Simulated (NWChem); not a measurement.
Total energies of oxalic acid (C2H2O4)

```xyz
8

O      1.0294    -1.4147    -0.0111
C      0.7587    -0.1163     0.0008
O      1.5725     0.7615     0.0116
C     -0.7587     0.1163     0.0008
O     -1.0294     1.4147    -0.0111
O     -1.5725    -0.7615     0.0116
H      1.9956    -1.4997    -0.0089
H     -1.9956     1.4997    -0.0089
```
Charge 0, spin multiplicity 1.

All runs are NWChem calculations. All single points use one geometry, from PBE0/def2-SVP, a minimum by its harmonic frequencies. It is one conformer; others weren't searched.

Basis set: 6-311G** (120 functions).

| method | total energy (Ha) | relative cost |
|---|---|---|
| RHF | -376.47409 | 1 |
| MP2 | -377.52314 | under 3 |
| B2PLYP | -378.13022 | under 3 |
| PBE | -378.04589 | under 3 |
| B3LYP | -378.43527 | under 3 |
| BHandHLYP | -378.23638 | under 3 |

Total energies of different functionals aren't comparable as a measure of quality: only differences taken within one method are. The cost column gives rough processor time relative to RHF; each entry includes its own SCF.

The correlated methods keep 6 core orbitals frozen. B3LYP has NWChem's definition, with VWN1-RPA local correlation. The Pople sets run with spherical d functions.
